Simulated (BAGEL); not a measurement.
# CH3F3Si (SMILES C[Si](F)(F)F) at HF/3-21G (density fitting with qzvpp-jkfit)

Aim: the vertical ionisation energy of CH3F3Si at HF/3-21G (density fitting with qzvpp-jkfit), from 2 runs. 

The calculation is run with BAGEL 1.2.2.

1 further run of the same task is left out (set aside as unsound or not needed). Runs told in other sessions of the task aren't counted.

## 1. The system as given

CH3F3Si: 8 atoms, total charge 0, spin state singlet. SMILES: `C[Si](F)(F)F`. The coordinates come from a PBE0-D4/def2-TZVP relaxation.

Bond lengths: C1–Si2 1.828 Å, Si2–F3 1.579 Å, Si2–F4 1.579 Å, Si2–F5 1.579 Å, C1–H6 1.092 Å, C1–H7 1.092 Å, C1–H8 1.092 Å. Some angles: C1–Si2–F3 111.8°, C1–Si2–F4 111.8°, C1–Si2–F5 111.8°, F3–Si2–F4 107.1°, F3–Si2–F5 107.1°, F4–Si2–F5 107.1°, Si2–C1–H6 110.5°, Si2–C1–H7 110.5°, Si2–C1–H8 110.5°, H6–C1–H7 108.4°.

## 2. A single-point energy at HF/3-21G (density fitting with qzvpp-jkfit)

File job.json:

```json
{ "bagel": [

{
  "title": "molecule",
  "basis": "3-21g",
  "df_basis": "qzvpp-jkfit",
  "angstrom": true,
  "geometry": [
    { "atom": "C", "xyz": [   -0.805300,   -0.182700,    0.524000 ] },
    { "atom": "Si", "xyz": [    0.702800,    0.141500,   -0.456400 ] },
    { "atom": "F", "xyz": [    1.973400,   -0.547200,    0.179200 ] },
    { "atom": "F", "xyz": [    0.569400,   -0.403000,   -1.932400 ] },
    { "atom": "F", "xyz": [    1.014000,    1.686000,   -0.557800 ] },
    { "atom": "H", "xyz": [   -1.002200,   -1.255200,    0.579500 ] },
    { "atom": "H", "xyz": [   -0.690300,    0.199900,    1.540100 ] },
    { "atom": "H", "xyz": [   -1.669800,    0.303700,    0.067900 ] }
  ]
},
{ "title": "hf" },
{ "title": "print", "file": "orbitals.molden", "orbitals": true }

]}
```

Run with:

```bash
BAGEL_NUM_THREADS=1 BAGEL job.json > job.out
```

Standard output:

```text
* using 1 threads per process

  ===============================================================
  ===============================================================

  *** Geometry ***

  { "atom" : "C", "xyz" : [     -1.521796,     -0.345253,      0.990216 ] },
  { "atom" : "Si", "xyz" : [      1.328100,      0.267396,     -0.862471 ] },
  { "atom" : "F", "xyz" : [      3.729186,     -1.034058,      0.338639 ] },
  { "atom" : "F", "xyz" : [      1.076010,     -0.761560,     -3.651707 ] },
  { "atom" : "F", "xyz" : [      1.916182,      3.186078,     -1.054089 ] },
  { "atom" : "H", "xyz" : [     -1.893884,     -2.371984,      1.095096 ] },
  { "atom" : "H", "xyz" : [     -1.304478,      0.377756,      2.910367 ] },
  { "atom" : "H", "xyz" : [     -3.155465,      0.573910,      0.128312 ] },

  Number of auxiliary basis functions:      488

  Since a DF basis is specified, we compute 2- and 3-index integrals:
    o Being stored without compression. Storage requirement is 0.012 GB

  Number of basis functions:       55
  Number of electrons      :       50

    * METHOD: MOLECULE                             0.28

  *** RHF ***

  === Nuclear Repulsion ===
   263.8344035308

      * DIIS with orbital gradients will be used.

  === RHF iteration (3-21g) ===
      0       -623.53529754          0.02845548           0.06
      1       -623.68758532          0.01499306           0.06
      2       -623.73292699          0.00097708           0.06
      3       -623.73337120          0.00030841           0.06
      4       -623.73340174          0.00005952           0.06
      5       -623.73340400          0.00001149           0.06
      6       -623.73340410          0.00000219           0.06
      7       -623.73340410          0.00000029           0.06
      8       -623.73340410          0.00000005           0.06
      9       -623.73340410          0.00000002           0.06
     10       -623.73340410          0.00000000           0.06
    * SCF iteration converged.

    * Permanent dipole moment:
           (    0.977335,     0.210008,    -0.635624) a.u.

    * METHOD: HF                                   0.84

    * METHOD: PRINT                                0.01

  ===============================================================
```

Run time: 1.3 s. Hardware: 1 thread of Arm Neoverse N1, shared host.

## 3. The doublet cation

File hf.json:

```json
{ "bagel" : [

{
  "title" : "molecule",
  "basis" : "3-21g",
  "df_basis" : "qzvpp-jkfit",
  "angstrom" : true,
  "geometry" : [
    { "atom" : "C", "xyz" : [      -0.805300,      -0.182700,       0.524000 ] },
    { "atom" : "Si", "xyz" : [       0.702800,       0.141500,      -0.456400 ] },
    { "atom" : "F", "xyz" : [       1.973400,      -0.547200,       0.179200 ] },
    { "atom" : "F", "xyz" : [       0.569400,      -0.403000,      -1.932400 ] },
    { "atom" : "F", "xyz" : [       1.014000,       1.686000,      -0.557800 ] },
    { "atom" : "H", "xyz" : [      -1.002200,      -1.255200,       0.579500 ] },
    { "atom" : "H", "xyz" : [      -0.690300,       0.199900,       1.540100 ] },
    { "atom" : "H", "xyz" : [      -1.669800,       0.303700,       0.067900 ] }
  ]
},

{ "title" : "uhf", "charge" : 1, "nopen" : 1 },

{ "title" : "print", "file" : "orbitals.molden", "orbitals" : true }

]}
```

Run with:

```bash
BAGEL_NUM_THREADS=1 BAGEL hf.json > hf.out
```

Standard output:

```text
* using 1 threads per process

  ===============================================================
  ===============================================================

  *** Geometry ***

  { "atom" : "C", "xyz" : [     -1.521796,     -0.345253,      0.990216 ] },
  { "atom" : "Si", "xyz" : [      1.328100,      0.267396,     -0.862471 ] },
  { "atom" : "F", "xyz" : [      3.729186,     -1.034058,      0.338639 ] },
  { "atom" : "F", "xyz" : [      1.076010,     -0.761560,     -3.651707 ] },
  { "atom" : "F", "xyz" : [      1.916182,      3.186078,     -1.054089 ] },
  { "atom" : "H", "xyz" : [     -1.893884,     -2.371984,      1.095096 ] },
  { "atom" : "H", "xyz" : [     -1.304478,      0.377756,      2.910367 ] },
  { "atom" : "H", "xyz" : [     -3.155465,      0.573910,      0.128312 ] },

  Number of auxiliary basis functions:      488

  Since a DF basis is specified, we compute 2- and 3-index integrals:
    o Being stored without compression. Storage requirement is 0.012 GB

  Number of basis functions:       55
  Number of electrons      :       50

    * METHOD: MOLECULE                             0.28

  *** Open-shell HF ***

  === Nuclear Repulsion ===
   263.8344035308

      * DIIS with orbital gradients will be used.

  === UHF iteration (3-21g) ===
      0       -623.01659140          0.05672940           0.12
      1       -623.18338361          0.03603175           0.12
      2       -623.22829004          0.02129992           0.12
      3       -623.25160485          0.00079045           0.12
      4       -623.25179073          0.00021438           0.12
      5       -623.25180825          0.00007194           0.12
      6       -623.25181310          0.00002360           0.12
      7       -623.25181420          0.00001148           0.12
      8       -623.25181453          0.00000555           0.12
      9       -623.25181461          0.00000247           0.12
     10       -623.25181462          0.00000080           0.12
     11       -623.25181462          0.00000028           0.12
     12       -623.25181462          0.00000010           0.12
     13       -623.25181462          0.00000004           0.12
     14       -623.25181462          0.00000002           0.12
     15       -623.25181462          0.00000001           0.12
     16       -623.25181462          0.00000001           0.12
    * SCF iteration converged.

    * S^2 (UHF) is 0.7584

    * Permanent dipole moment:
           (    2.687792,     0.577745,    -1.747626) a.u.

    * METHOD: UHF                                  2.21

    * METHOD: PRINT                                0.01

  ===============================================================
```

It took 2.6 s on 1 thread of Arm Neoverse N1, shared host.

## 4. Summary of results

At HF/3-21G (density fitting with qzvpp-jkfit):

```
                                          quantity          value
                     singlet CH3F3Si: total energy  -623.73340 Eh
                    singlet CH3F3Si: dipole moment         3.01 D
                      singlet CH3F3Si: HOMO energy      -14.25 eV
                      singlet CH3F3Si: LUMO energy        5.71 eV
                    singlet CH3F3Si: HOMO–LUMO gap       19.96 eV
                      doublet cation: total energy  -623.25181 Eh
                              doublet cation: ⟨S²⟩          0.758
vertical ionisation energy (to the doublet cation)      13.105 eV
```

In words: The vertical ionisation energy comes to 13.10 eV (302 kcal/mol). −ε(HOMO) before ionisation, 14.25 eV, is 1.14 eV above this ionisation energy.
